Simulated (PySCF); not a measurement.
# C4H3F3 (SMILES FC1=CCC1(F)F): levels of theory compared

Wanted: a comparison of 6 runs (HF/def2-SVP, PBE0/6-31G, B3LYP/6-31G*, PBE0/def2-SVP, B2PLYP/aug-cc-pVDZ) of C4H3F3. 

The calculation is run with PySCF 2.14.0.

2 further runs of the same task are left out: 2 set aside as unsound or not needed.

## Step 1: Starting point

The species is C4H3F3 (10 atoms), meant as a singlet with charge 0. As SMILES, `FC1=CCC1(F)F`. The coordinates come from a PBE0-D4/def2-TZVP relaxation.

Bond lengths: F1–C2 1.313 Å, C2–C3 1.327 Å, C3–C4 1.521 Å, C2–C5 1.499 Å, C4–C5 1.546 Å, C5–F6 1.350 Å, C5–F7 1.350 Å, C3–H8 1.080 Å, C4–H9 1.091 Å, C4–H10 1.091 Å. Some angles: F1–C2–C3 134.8°, F1–C2–C5 130.2°, C3–C2–C5 95.0°, C2–C3–C4 93.3°, C3–C4–C5 85.8°, C2–C5–C4 85.9°, C2–C5–F6 116.3°, C2–C5–F7 116.4°, C4–C5–F6 115.5°, C4–C5–F7 115.5°.

## Step 2: Energy and forces at HF/def2-SVP (run 1)

Input file calc.py:

```python
import pyscf.grad
from pyscf import gto

mol = gto.M(
    atom=[
    ('F', (-1.890600, -1.486000, 0.090000)),
    ('C', (-0.788700, -0.772500, 0.093600)),
    ('C', (0.461100, -0.983700, 0.487600)),
    ('C', (0.920000, 0.405800, 0.071600)),
    ('C', (-0.542200, 0.628700, -0.379800)),
    ('F', (-1.208400, 1.606400, 0.270100)),
    ('F', (-0.715600, 0.855000, -1.699000)),
    ('H', (0.981300, -1.817000, 0.936400)),
    ('H', (1.228800, 1.067900, 0.882300)),
    ('H', (1.637300, 0.444000, -0.749900)),
],
    basis='def2-svp',
    verbose=4,
    max_memory=1860,
)

mf = mol.RHF()
mf.conv_tol = 1e-10
mf.kernel()
if not mf.converged:
    mf = mf.newton().run(mf.mo_coeff, mf.mo_occ)

e_tot = mf.e_tot
print('Final energy', e_tot)
grad = mf.Gradients().kernel()
mf.analyze()
```

On the command line:

```sh
$ OMP_NUM_THREADS=1 python calc.py
```

What it wrote:

```text
PySCF version 2.14.0

[... 97 lines left out ...]
MO #8   energy= -1.65371406597603  occ= 2
[... 20 lines left out ...]
MO #29  energy= 0.192108234114131  occ= 0
[... 20 lines left out ...]
MO #50  energy= 0.866145126646499  occ= 0
[... 20 lines left out ...]
MO #71  energy= 1.83064334981698   occ= 0
[... 20 lines left out ...]
MO #92  energy= 2.75055494664864   occ= 0
[... 20 lines left out ...]
MO #113 energy= 4.35335743626741   occ= 0
[... 126 lines left out ...]
Dipole moment(X, Y, Z, Debye):  2.78588, -1.02600,  1.08812
```

Run time: 29 s. Hardware: 1 thread of Intel Xeon at 2.70GHz, shared host; peak memory 0.28 GiB.

## Step 3: Energy and gradient at PBE0/6-31G (run 2)

Input file job.py:

```python
from pyscf import gto, dft

system = gto.M(
    atom='''
F       -1.890600      -1.486000       0.090000
C       -0.788700      -0.772500       0.093600
C        0.461100      -0.983700       0.487600
C        0.920000       0.405800       0.071600
C       -0.542200       0.628700      -0.379800
F       -1.208400       1.606400       0.270100
F       -0.715600       0.855000      -1.699000
H        0.981300      -1.817000       0.936400
H        1.228800       1.067900       0.882300
H        1.637300       0.444000      -0.749900
''',
    max_memory=1860,
    charge=0,
    basis='6-31g',
    verbose=4,
)

mf = dft.RKS(system)
mf.xc = 'pbe0'
mf.conv_tol = 1e-10
mf.grids.level = 5
mf.kernel()
if not mf.converged:
    mf = mf.newton().run(mf.mo_coeff, mf.mo_occ)

energy = mf.e_tot
print(f'total energy: {energy:.8f} hartree')
grad = mf.nuc_grad_method().kernel()
mf.analyze()
```

On the command line:

```sh
$ OMP_NUM_THREADS=1 python job.py
```

What it wrote:

```text
PySCF version 2.14.0

[... 98 lines left out ...]
Two-electron Coulomb Energy =          532.532259164424431
[... 15 lines left out ...]
MO #13  energy= -0.708070417447629 occ= 2
[... 13 lines left out ...]
MO #27  energy= -0.294717384377842 occ= 2
[... 13 lines left out ...]
MO #41  energy= 0.538434940706458  occ= 0
[... 13 lines left out ...]
MO #55  energy= 1.06865420128622   occ= 0
[... 13 lines left out ...]
MO #69  energy= 2.42036618560122   occ= 0
[... 82 lines left out ...]
Dipole moment(X, Y, Z, Debye):  2.67948, -1.00509,  1.05362
```

Wall time 37 s (1 thread of Intel Xeon at 2.70GHz, shared host); peak memory 0.69 GiB.

## Step 4: Energy and gradient at B3LYP/6-31G(d) (spherical functions) (run 3)

Input file job.py:

```python
import pyscf.grad
from pyscf import gto, dft

mol = gto.M(
    atom='''
F     -3.572716    -2.808133     0.170075
C     -1.490427    -1.459813     0.176878
C      0.871353    -1.858924     0.921430
C      1.738548     0.766851     0.135304
C     -1.024610     1.188071    -0.717718
F     -2.283545     3.035656     0.510415
F     -1.352288     1.615716    -3.210645
H      1.854388    -3.433632     1.769540
H      2.322095     2.018039     1.667305
H      3.094049     0.839038    -1.417106
''',
    max_memory=1860,
    unit='bohr',
    spin=0,
    basis='6-31g*',
    verbose=4,
)

mf = dft.RKS(mol, xc='b3lyp')
mf.grids.level = 5
mf.conv_tol = 1e-10
mf.kernel()
if not mf.converged:
    mf = mf.newton().run(mf.mo_coeff, mf.mo_occ)

etot = mf.e_tot
print('Final energy', etot)
grad = mf.Gradients().kernel()
mf.analyze()
```

On the command line:

```sh
$ OMP_NUM_THREADS=1 python job.py
```

What it wrote:

```text
PySCF version 2.14.0

[... 111 lines left out ...]
MO #9   energy= -1.24891055527929  occ= 2
[... 18 lines left out ...]
MO #28  energy= -0.002662441350477 occ= 0
[... 18 lines left out ...]
MO #47  energy= 0.67379251395995   occ= 0
[... 18 lines left out ...]
MO #66  energy= 1.40126410206383   occ= 0
[... 18 lines left out ...]
MO #85  energy= 2.08678561471716   occ= 0
[... 18 lines left out ...]
MO #104 energy= 3.23504165606057   occ= 0
[... 117 lines left out ...]
Dipole moment(X, Y, Z, Debye):  1.97772, -0.87891,  0.82972
```

Run time: 59 s. Hardware: 1 thread of Intel Xeon at 2.70GHz, shared host; peak memory 1 GiB.

Runs 4 to 5 aren't shown in full; the table further down has their settings and results.

## Step 5: The energy at B2PLYP/aug-cc-pVDZ (run 6)

Input file job.py:

```python
# FC1=CCC1(F)F
from pyscf import gto, dft, mp

mol = gto.Mole()
mol.atom = '''
F     -3.572716    -2.808133     0.170075
C     -1.490427    -1.459813     0.176878
C      0.871353    -1.858924     0.921430
C      1.738548     0.766851     0.135304
C     -1.024610     1.188071    -0.717718
F     -2.283545     3.035656     0.510415
F     -1.352288     1.615716    -3.210645
H      1.854388    -3.433632     1.769540
H      2.322095     2.018039     1.667305
H      3.094049     0.839038    -1.417106
'''
mol.basis = 'aug-cc-pvdz'
mol.max_memory = 1860
mol.verbose = 4
mol.charge = 0
mol.unit = 'bohr'
mol.build()

ks = dft.RKS(mol, xc='0.53*HF + 0.47*B88, 0.73*LYP')
ks.conv_tol = 1e-10
ks.grids.level = 5
ks.kernel()
if not ks.converged:
    ks = ks.newton().run(ks.mo_coeff, ks.mo_occ)

pt = mp.MP2(ks, frozen=7).run()
e_tot = ks.e_tot + 0.27 * pt.e_corr
print('PT2 part  %.8f' % (0.27 * pt.e_corr))
print('E(%s) = %.9f' % ('B2PLYP', e_tot))
ks.analyze()
```

On the command line:

```sh
$ OMP_NUM_THREADS=1 python job.py
```

What it wrote:

```text
PySCF version 2.14.0

[... 124 lines left out ...]
MO #23  energy= -0.49696000674763  occ= 2
[... 32 lines left out ...]
MO #56  energy= 0.294928235300662  occ= 0
[... 32 lines left out ...]
MO #89  energy= 0.70418311453478   occ= 0
[... 32 lines left out ...]
MO #122 energy= 1.48448960532488   occ= 0
[... 32 lines left out ...]
MO #155 energy= 2.35214818654774   occ= 0
[... 32 lines left out ...]
MO #188 energy= 4.97608217839308   occ= 0
[... 201 lines left out ...]
Dipole moment(X, Y, Z, Debye):  2.66683, -1.04175,  1.06448
```

Run time: 2.4 min. Hardware: 1 thread of Intel Xeon at 2.70GHz, shared host; peak memory 2.5 GiB.

## Step 6: The series

```tsv
run	level	integration grid	Cartesian functions	energy (Eh)	dipole moment (D)	HOMO energy (eV)	LUMO energy (eV)	wall time
1	HF/def2-SVP	–	no	-451.110434	3.16	-10.89	3.82	29 s
2	PBE0/6-31G	5	no	-453.109650	3.05	-8.02	-0.28	37 s
3	B3LYP/6-31G* (spherical functions)	5	no	-453.674589	2.32	-7.41	-0.07	59 s
4	B3LYP/6-31G* (Cartesian functions)	5	yes	-453.679889	2.32	-7.41	-0.07	64 s
5	PBE0/def2-SVP	5	no	-452.891199	2.52	-7.97	-0.24	67 s
6	B2PLYP/aug-cc-pVDZ	5	no	-453.390238	3.05	-9.10	0.28	2.4 min
```

## Step 7: What came out

| quantity | value |
| --- | --- |
| run 6: total energy | -453.39024 Eh |
| run 6: dipole moment (SCF part) | 3.05 D |
| run 6: HOMO energy (SCF part's orbitals) | -9.10 eV |
| run 6: LUMO energy (SCF part's orbitals) | 0.28 eV |
| run 6: HOMO–LUMO gap (SCF part's orbitals) | 9.39 eV |

What this shows: The dipole moment (its size) runs from 2.32 D (B3LYP/6-31G*) to 3.16 D (HF/def2-SVP). The two ends differ in method and basis. The HOMO–LUMO gap runs from 7.34 eV (B3LYP/6-31G*) to 14.71 eV (HF/def2-SVP). Totals of different functionals can't be ranked against each other. All runs together took 6.7 min, the longest 2.4 min.
